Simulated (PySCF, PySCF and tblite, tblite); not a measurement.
# C₅H₁₁NO: a scan of pyramidal angle, part 3 of 4

PySCF and tblite. Atoms count from 0. Earlier steps stand in the parts before.

## Step 14: Couplings, coordinate held at 56.6: B3LYP/6-31G*+pcJ-1

The job: settings as JSON, then the geometry in Å.

```
{"job": {"kind": "j", "xc": "B3LYP", "basis": {"default": "6-31G*", "H": "pcJ-1", "N": "pcJ-1"}, "nuclei": ["H", "N"], "every": 2, "pop": false}, "charge": 0, "multiplicity": 1}
C      2.689903    -0.371566     0.424718
O      1.393276     0.166546     0.460222
N      0.472334    -0.672429    -0.289587
C     -0.584541    -1.004082     0.691992
C     -0.810787     0.067940    -0.263339
C     -0.852906     1.510799     0.177744
C     -1.690130    -0.223701    -1.462604
H      2.721658    -1.367045     0.881133
H      3.068899    -0.434760    -0.599653
H      3.302101     0.318426     1.003559
H     -0.359744    -0.760974     1.721106
H     -1.057672    -1.966163     0.541059
H     -0.430557     2.148936    -0.596089
H     -1.889312     1.799410     0.343820
H     -0.289996     1.661648     1.093719
H     -1.507212    -1.230083    -1.829024
H     -1.480823     0.479663    -2.265376
H     -2.738419    -0.131753    -1.183142
```

What it wrote:

```text
coarse grid: 14400 points
cycle   1  E = -327.0005909133  dE =  7.713e-01  |g| = 6.343e-01  |ddm| = 3.453e+00
cycle   2  E = -326.9013786667  dE =  9.921e-02  |g| = 9.636e-01  |ddm| = 1.246e+00
cycle   3  E = -327.0826314921  dE = -1.813e-01  |g| = 1.654e-01  |ddm| = 8.020e-01
cycle   4  E = -327.0878916135  dE = -5.260e-03  |g| = 4.262e-02  |ddm| = 1.510e-01
cycle   5  E = -327.0882940648  dE = -4.025e-04  |g| = 9.098e-03  |ddm| = 3.929e-02
cycle   6  E = -327.0883066853  dE = -1.262e-05  |g| = 4.946e-03  |ddm| = 1.136e-02
cycle   7  E = -327.0883118684  dE = -5.183e-06  |g| = 6.166e-04  |ddm| = 3.945e-03
final grid: 137336 points
cycle   8  E = -327.0459979156  dE = -5.406e-05  |g| = 7.698e-03  |ddm| = 2.861e-02
cycle   9  E = -327.0459929345  dE =  4.981e-06  |g| = 8.838e-03  |ddm| = 1.455e-02
cycle  10  E = -327.0460132225  dE = -2.029e-05  |g| = 9.362e-04  |ddm| = 8.236e-03
cycle  11  E = -327.0460133965  dE = -1.740e-07  |g| = 2.760e-04  |ddm| = 1.009e-03
cycle  12  E = -327.0460134114  dE = -1.494e-08  |g| = 6.843e-05  |ddm| = 2.580e-04
cycle  13  E = -327.0460134123  dE = -8.916e-10  |g| = 2.003e-05  |ddm| = 6.696e-05
converged SCF energy = -327.0460134123

Indirect spin-spin couplings (Hz)
  i      j    bonds     total        FC       PSO       DSO        SD
  2 N    7 H    3     -2.269    -2.269    -0.001    -0.051     0.053
  2 N    8 H    3     -1.025    -1.036     0.043    -0.062     0.030
  2 N    9 H    3     -9.120    -9.208    -0.090     0.209    -0.031
  2 N   10 H    2     -1.135    -0.913    -0.324     0.088     0.014
  2 N   11 H    2     -8.173    -8.008    -0.303     0.051     0.087
  2 N   12 H    3     -0.292    -0.285    -0.028     0.028    -0.008
  2 N   13 H    3     -1.251    -1.339    -0.074     0.185    -0.023
  2 N   14 H    3     -0.160    -0.205    -0.082     0.034     0.093
  2 N   15 H    3     -2.204    -2.057    -0.068    -0.123     0.044
  2 N   16 H    3      0.219     0.172     0.047     0.020    -0.020
  2 N   17 H    3     -6.824    -6.873    -0.106     0.155    -0.001
  7 H    8 H    2     -8.171    -7.575     1.854    -2.450         -
  7 H    9 H    2    -11.993   -11.331     1.939    -2.601         -
  7 H   11 H    5      0.216     0.283     0.142    -0.210         -
  7 H   12 H    6     -0.288     0.048     0.839    -1.175         -
  7 H   13 H    6     -0.202     0.136     0.878    -1.216         -
  7 H   14 H    6     -0.202     0.043     0.559    -0.804         -
  7 H   16 H    6     -0.223    -0.004     0.676    -0.895         -
  7 H   17 H    6     -0.312    -0.067     0.738    -0.983         -
  8 H    9 H    2    -12.191   -11.515     1.963    -2.639         -
  8 H   10 H    5     -0.536    -0.124     1.027    -1.439         -
  8 H   11 H    5     -0.219     0.042     0.848    -1.108         -
  8 H   13 H    6     -0.286     0.046     0.856    -1.188         -
  8 H   14 H    6     -0.296    -0.015     0.659    -0.940         -
  9 H   10 H    5      0.278     0.485     0.360    -0.568         -
  9 H   13 H    6     -0.203     0.096     0.716    -1.015         -
  9 H   15 H    6     -0.222     0.042     0.760    -1.025         -
  9 H   16 H    6     -0.242    -0.010     0.587    -0.819         -
 10 H   11 H    2     -4.320    -3.641     1.958    -2.637         -
 10 H   12 H    4     -0.900    -0.443     1.048    -1.504         -
 10 H   13 H    4     -0.293    -0.119     0.248    -0.423         -
 10 H   14 H    4      0.195    -0.326    -1.293     1.814         -
 10 H   15 H    4     -0.577    -0.078     1.227    -1.726         -
 10 H   16 H    4      1.379     1.938     1.394    -1.954         -
 10 H   17 H    4     -0.701    -0.310     0.782    -1.173         -
 11 H   12 H    4      1.000     1.571     1.411    -1.981         -
 11 H   13 H    4     -0.674    -0.281     0.783    -1.175         -
 11 H   14 H    4     -0.501     0.005     1.110    -1.616         -
 11 H   15 H    4      0.394    -0.030    -1.023     1.447         -
 11 H   16 H    4     -0.680    -0.187     1.124    -1.616         -
 12 H   13 H    2    -14.152   -13.729     1.993    -2.416         -
 12 H   14 H    2    -14.451   -14.050     1.772    -2.173         -
 12 H   15 H    4     -0.645    -0.205     0.973    -1.412         -
 12 H   17 H    4     -0.511    -0.238     0.587    -0.860         -
 13 H   14 H    2    -13.839   -13.382     1.894    -2.351         -
 13 H   15 H    4      0.205     0.705     1.106    -1.606         -
 13 H   16 H    4     -0.264    -0.209     0.085    -0.140         -
 13 H   17 H    4      0.313    -0.025    -0.874     1.211         -
 14 H   15 H    4      3.115     3.637     1.347    -1.869         -
 14 H   16 H    4     -0.199     0.270     1.075    -1.545         -
 14 H   17 H    4     -0.512    -0.070     0.973    -1.415         -
 15 H   16 H    2    -14.075   -13.576     1.926    -2.426         -
 15 H   17 H    2    -13.996   -13.489     1.996    -2.504         -
 16 H   17 H    2    -13.773   -13.316     2.052    -2.509         -
```

Run time: 70 s. Hardware: 1 thread of Arm Neoverse N1, shared host; peak memory 0.98 GiB.

In short: HOMO -6.37 eV, LUMO 1.55 eV; dipole 0.82 D.

## Step 15: Couplings, coordinate held at 0.2: B3LYP/6-31G*+pcJ-1

The job: settings as JSON, then the geometry in Å.

```
{"job": {"kind": "j", "xc": "B3LYP", "basis": {"default": "6-31G*", "H": "pcJ-1", "N": "pcJ-1"}, "nuclei": ["H", "N"], "every": 2, "pop": false}, "charge": 0, "multiplicity": 1}
C      2.660861    -0.024185     0.295156
O      1.784794    -0.619462    -0.660187
N      0.475731    -0.630979    -0.266584
C     -0.505273    -1.347723     0.428557
C     -0.770700    -0.005931    -0.242226
C     -0.969288     1.217988     0.637770
C     -1.591022     0.023603    -1.518950
H      2.413689     1.028968     0.454096
H      2.620103    -0.557232     1.249190
H      3.656925    -0.109752    -0.133019
H     -0.458851    -1.390402     1.518019
H     -0.905469    -2.255967    -0.019787
H     -0.680686     2.118493     0.098434
H     -2.015343     1.310086     0.922866
H     -0.366911     1.145042     1.539932
H     -1.359896    -0.842851    -2.131701
H     -1.363714     0.921500    -2.089869
H     -2.653903     0.020508    -1.286029
```

What it wrote:

```text
coarse grid: 14400 points
cycle   1  E = -326.9687787518  dE =  9.176e-01  |g| = 5.503e-01  |ddm| = 3.555e+00
cycle   2  E = -326.9349084493  dE =  3.387e-02  |g| = 6.937e-01  |ddm| = 1.162e+00
cycle   3  E = -327.0382850747  dE = -1.034e-01  |g| = 1.165e-01  |ddm| = 6.979e-01
cycle   4  E = -327.0406160734  dE = -2.331e-03  |g| = 3.890e-02  |ddm| = 1.167e-01
cycle   5  E = -327.0409523091  dE = -3.362e-04  |g| = 6.611e-03  |ddm| = 3.996e-02
cycle   6  E = -327.0409606772  dE = -8.368e-06  |g| = 3.102e-03  |ddm| = 8.866e-03
final grid: 137336 points
cycle   7  E = -326.9992193672  dE = -4.707e-05  |g| = 8.544e-03  |ddm| = 2.330e-02
cycle   8  E = -326.9992040118  dE =  1.536e-05  |g| = 1.173e-02  |ddm| = 1.843e-02
cycle   9  E = -326.9992370292  dE = -3.302e-05  |g| = 1.536e-03  |ddm| = 1.134e-02
cycle  10  E = -326.9992375104  dE = -4.812e-07  |g| = 2.372e-04  |ddm| = 1.604e-03
cycle  11  E = -326.9992375193  dE = -8.882e-09  |g| = 1.201e-04  |ddm| = 3.081e-04
cycle  12  E = -326.9992375227  dE = -3.338e-09  |g| = 1.282e-05  |ddm| = 1.070e-04
cycle  13  E = -326.9992375227  dE = -3.433e-11  |g| = 3.048e-06  |ddm| = 1.359e-05
converged SCF energy = -326.9992375227

Indirect spin-spin couplings (Hz)
  i      j    bonds     total        FC       PSO       DSO        SD
  2 N    7 H    3     -1.126    -1.119     0.017    -0.040     0.016
  2 N    8 H    3     -1.769    -1.744     0.000    -0.046     0.021
  2 N    9 H    3    -10.701   -10.921     0.018     0.207    -0.004
  2 N   10 H    2      0.250     0.221    -0.057     0.070     0.016
  2 N   11 H    2     -0.227    -0.266    -0.050     0.070     0.020
  2 N   12 H    3     -1.957    -1.960     0.013     0.021    -0.031
  2 N   13 H    3     -7.059    -7.158    -0.044     0.156    -0.013
  2 N   14 H    3     -0.621    -0.609     0.088    -0.076    -0.024
  2 N   15 H    3     -1.117    -1.102     0.103    -0.089    -0.029
  2 N   16 H    3     -1.490    -1.507     0.016     0.028    -0.027
  2 N   17 H    3     -8.743    -8.841    -0.046     0.153    -0.009
  7 H    8 H    2     -8.422    -7.830     1.831    -2.423         -
  7 H    9 H    2    -11.818   -11.154     1.960    -2.624         -
  7 H   10 H    5     -0.153    -0.064     0.256    -0.345         -
  7 H   11 H    5     -0.429    -0.076     1.134    -1.487         -
  7 H   12 H    6      0.407     0.097    -0.855     1.165         -
  7 H   13 H    6      0.151     0.340     0.455    -0.644         -
  7 H   14 H    6      0.558     0.112    -1.162     1.608         -
  7 H   15 H    6     -0.177     0.011     0.586    -0.774         -
  7 H   17 H    6     -0.187     0.041     0.624    -0.852         -
  8 H    9 H    2    -12.172   -11.503     1.967    -2.637         -
  8 H   11 H    5     -0.329    -0.137     0.549    -0.741         -
  8 H   12 H    6     -0.154    -0.001     0.348    -0.501         -
  8 H   13 H    6     -0.216     0.003     0.564    -0.783         -
  8 H   14 H    6      0.236    -0.001    -0.666     0.902         -
  8 H   15 H    6     -0.213     0.000     0.733    -0.946         -
  8 H   16 H    6     -0.250    -0.004     0.694    -0.941         -
  8 H   17 H    6     -0.293    -0.037     0.756    -1.012         -
  9 H   10 H    5     -0.413    -0.075     0.781    -1.119         -
  9 H   11 H    5     -0.499    -0.141     0.934    -1.292         -
  9 H   13 H    6     -0.268     0.077     0.842    -1.186         -
  9 H   14 H    6     -0.193     0.046     0.485    -0.725         -
  9 H   15 H    6     -0.218    -0.003     0.580    -0.796         -
  9 H   16 H    6     -0.165     0.034     0.459    -0.658         -
 10 H   11 H    2      7.132     7.788     1.887    -2.543         -
 10 H   12 H    4     -0.556    -0.094     1.031    -1.493         -
 10 H   13 H    4     -0.287    -0.203     0.037    -0.120         -
 10 H   14 H    4      0.382    -0.066    -1.139     1.587         -
 10 H   15 H    4     -0.528    -0.078     1.187    -1.637         -
 10 H   16 H    4      0.821     1.356     1.350    -1.886         -
 10 H   17 H    4      0.315     0.665     0.700    -1.050         -
 11 H   12 H    4      1.162     1.702     1.364    -1.904         -
 11 H   13 H    4      0.403     0.758     0.719    -1.074         -
 11 H   14 H    4     -0.481    -0.038     1.149    -1.592         -
 11 H   15 H    4      0.352    -0.047    -1.006     1.405         -
 11 H   16 H    4     -0.649    -0.176     1.074    -1.547         -
 11 H   17 H    4     -0.292    -0.236    -0.016    -0.039         -
 12 H   13 H    2    -14.588   -14.169     2.040    -2.460         -
 12 H   14 H    2    -13.646   -13.194     1.913    -2.365         -
 12 H   15 H    4     -0.382     0.061     1.028    -1.471         -
 12 H   16 H    4      0.194    -0.175    -0.959     1.328         -
 12 H   17 H    4     -0.395    -0.198     0.441    -0.638         -
 13 H   14 H    2    -13.735   -13.256     1.948    -2.428         -
 13 H   16 H    4     -0.340    -0.197     0.316    -0.459         -
 13 H   17 H    4      0.632     0.316    -0.841     1.157         -
 14 H   15 H    4      3.124     3.631     1.340    -1.847         -
 14 H   16 H    4     -0.208     0.247     1.047    -1.502         -
 14 H   17 H    4     -0.319     0.144     1.036    -1.498         -
 15 H   16 H    2    -14.131   -13.654     1.944    -2.421         -
 15 H   17 H    2    -13.570   -13.064     1.998    -2.504         -
 16 H   17 H    2    -14.319   -13.886     2.075    -2.509         -
```

Run time: 70 s. Hardware: 1 thread of Arm Neoverse N1, shared host; peak memory 0.98 GiB.

In short: HOMO -5.23 eV, LUMO 1.05 eV; dipole 1.44 D.

## Step 16: Couplings, coordinate held at -56.7: B3LYP/6-31G*+pcJ-1

The job: settings as JSON, then the geometry in Å.

```
{"job": {"kind": "j", "xc": "B3LYP", "basis": {"default": "6-31G*", "H": "pcJ-1", "N": "pcJ-1"}, "nuclei": ["H", "N"], "every": 2, "pop": false}, "charge": 0, "multiplicity": 1}
C      2.603632    -0.198281    -0.300531
O      1.357810    -0.846525    -0.291746
N      0.502386    -0.302085     0.750451
C     -0.640984    -1.228385     0.734702
C     -0.777551     0.062628     0.080799
C     -1.534798     1.154364     0.808607
C     -0.858923     0.164034    -1.422803
H      2.496738     0.873249    -0.498004
H      3.130127    -0.336404     0.648482
H      3.167460    -0.665419    -1.106221
H     -1.100066    -1.398956     1.699829
H     -0.503071    -2.115769     0.132896
H     -1.257465     2.131413     0.418716
H     -2.606854     1.018204     0.673942
H     -1.303628     1.126067     1.869940
H     -0.387957    -0.690158    -1.900546
H     -0.368193     1.072572    -1.768406
H     -1.906460     0.202262    -1.715737
```

What it wrote:

```text
coarse grid: 14400 points
cycle   1  E = -327.0014268529  dE =  7.704e-01  |g| = 6.311e-01  |ddm| = 3.451e+00
cycle   2  E = -326.9052405590  dE =  9.619e-02  |g| = 9.547e-01  |ddm| = 1.247e+00
cycle   3  E = -327.0827205701  dE = -1.775e-01  |g| = 1.653e-01  |ddm| = 8.077e-01
cycle   4  E = -327.0879768476  dE = -5.256e-03  |g| = 4.319e-02  |ddm| = 1.535e-01
cycle   5  E = -327.0883912046  dE = -4.144e-04  |g| = 8.730e-03  |ddm| = 3.974e-02
cycle   6  E = -327.0884027837  dE = -1.158e-05  |g| = 4.686e-03  |ddm| = 1.091e-02
cycle   7  E = -327.0884074237  dE = -4.640e-06  |g| = 6.375e-04  |ddm| = 3.733e-03
final grid: 137336 points
cycle   8  E = -327.0463722708  dE = -5.527e-05  |g| = 7.591e-03  |ddm| = 2.745e-02
cycle   9  E = -327.0463662528  dE =  6.018e-06  |g| = 9.032e-03  |ddm| = 1.425e-02
cycle  10  E = -327.0463868429  dE = -2.059e-05  |g| = 1.200e-03  |ddm| = 8.272e-03
cycle  11  E = -327.0463871349  dE = -2.920e-07  |g| = 2.571e-04  |ddm| = 1.236e-03
cycle  12  E = -327.0463871462  dE = -1.137e-08  |g| = 1.021e-04  |ddm| = 2.599e-04
cycle  13  E = -327.0463871482  dE = -1.983e-09  |g| = 2.252e-05  |ddm| = 8.217e-05
cycle  14  E = -327.0463871483  dE = -7.890e-11  |g| = 9.195e-06  |ddm| = 2.017e-05
converged SCF energy = -327.0463871483

Indirect spin-spin couplings (Hz)
  i      j    bonds     total        FC       PSO       DSO        SD
  2 N    7 H    3     -2.406    -2.412     0.017    -0.059     0.048
  2 N    8 H    3     -0.989    -0.994     0.035    -0.060     0.031
  2 N    9 H    3     -9.261    -9.348    -0.090     0.208    -0.030
  2 N   10 H    2     -8.844    -8.683    -0.267     0.055     0.052
  2 N   11 H    2     -1.221    -0.991    -0.344     0.090     0.024
  2 N   12 H    3      0.270     0.224     0.040     0.022    -0.016
  2 N   13 H    3     -6.177    -6.221    -0.113     0.153     0.004
  2 N   14 H    3     -2.149    -1.996    -0.072    -0.128     0.047
  2 N   15 H    3     -0.215    -0.277    -0.062     0.030     0.093
  2 N   16 H    3     -0.258    -0.256    -0.018     0.028    -0.012
  2 N   17 H    3     -1.301    -1.389    -0.070     0.183    -0.026
  7 H    8 H    2     -8.174    -7.586     1.830    -2.418         -
  7 H    9 H    2    -12.161   -11.511     1.908    -2.558         -
  7 H   10 H    5     -0.472    -0.151     1.091    -1.412         -
  7 H   11 H    5     -0.530    -0.129     1.073    -1.474         -
  7 H   12 H    6      0.152     0.011    -0.426     0.567         -
  7 H   16 H    6      0.418     0.061    -1.001     1.358         -
  7 H   17 H    6     -0.246     0.010     0.619    -0.874         -
  8 H    9 H    2    -12.225   -11.554     1.960    -2.631         -
  8 H   10 H    5     -0.252    -0.059     0.644    -0.837         -
  8 H   11 H    5     -0.399    -0.116     0.708    -0.991         -
  8 H   13 H    6     -0.323    -0.050     0.782    -1.055         -
  8 H   15 H    6     -0.402    -0.033     0.858    -1.228         -
  8 H   16 H    6     -0.275     0.007     0.625    -0.907         -
  8 H   17 H    6     -0.408    -0.020     0.994    -1.382         -
  9 H   10 H    5     -0.152     0.243     1.082    -1.478         -
  9 H   12 H    6     -0.250    -0.020     0.536    -0.766         -
  9 H   14 H    6     -0.269     0.014     0.777    -1.060         -
  9 H   17 H    6     -0.360    -0.049     0.735    -1.046         -
 10 H   11 H    2     -4.941    -4.260     1.957    -2.638         -
 10 H   12 H    4     -0.717    -0.221     1.128    -1.624         -
 10 H   14 H    4      0.394    -0.013    -0.988     1.395         -
 10 H   15 H    4     -0.489     0.007     1.111    -1.608         -
 10 H   16 H    4      1.256     1.827     1.407    -1.978         -
 10 H   17 H    4     -0.616    -0.226     0.782    -1.172         -
 11 H   12 H    4      1.404     1.964     1.392    -1.953         -
 11 H   13 H    4     -0.733    -0.339     0.796    -1.190         -
 11 H   14 H    4     -0.602    -0.102     1.242    -1.742         -
 11 H   15 H    4      0.208    -0.330    -1.324     1.862         -
 11 H   16 H    4     -0.851    -0.394     1.032    -1.490         -
 11 H   17 H    4     -0.329    -0.153     0.253    -0.429         -
 12 H   13 H    2    -13.776   -13.324     2.044    -2.496         -
 12 H   14 H    2    -14.014   -13.512     1.922    -2.423         -
 12 H   15 H    4     -0.189     0.280     1.066    -1.536         -
 12 H   17 H    4     -0.260    -0.209     0.068    -0.119         -
 13 H   14 H    2    -14.040   -13.534     1.994    -2.500         -
 13 H   15 H    4     -0.510    -0.067     0.966    -1.410         -
 13 H   16 H    4     -0.535    -0.258     0.585    -0.862         -
 13 H   17 H    4      0.271    -0.054    -0.853     1.177         -
 14 H   15 H    4      3.088     3.611     1.337    -1.860         -
 14 H   16 H    4     -0.643    -0.206     0.956    -1.393         -
 14 H   17 H    4      0.192     0.695     1.104    -1.607         -
 15 H   16 H    2    -13.995   -13.586     1.761    -2.170         -
 15 H   17 H    2    -14.067   -13.612     1.881    -2.336         -
 16 H   17 H    2    -14.415   -14.007     1.971    -2.380         -
```

Wall time 72 s (1 thread of Arm Neoverse N1, shared host); peak memory 0.98 GiB.

In short: HOMO -6.33 eV, LUMO 1.44 eV; dipole 0.93 D.

[end of part 3 of 4]
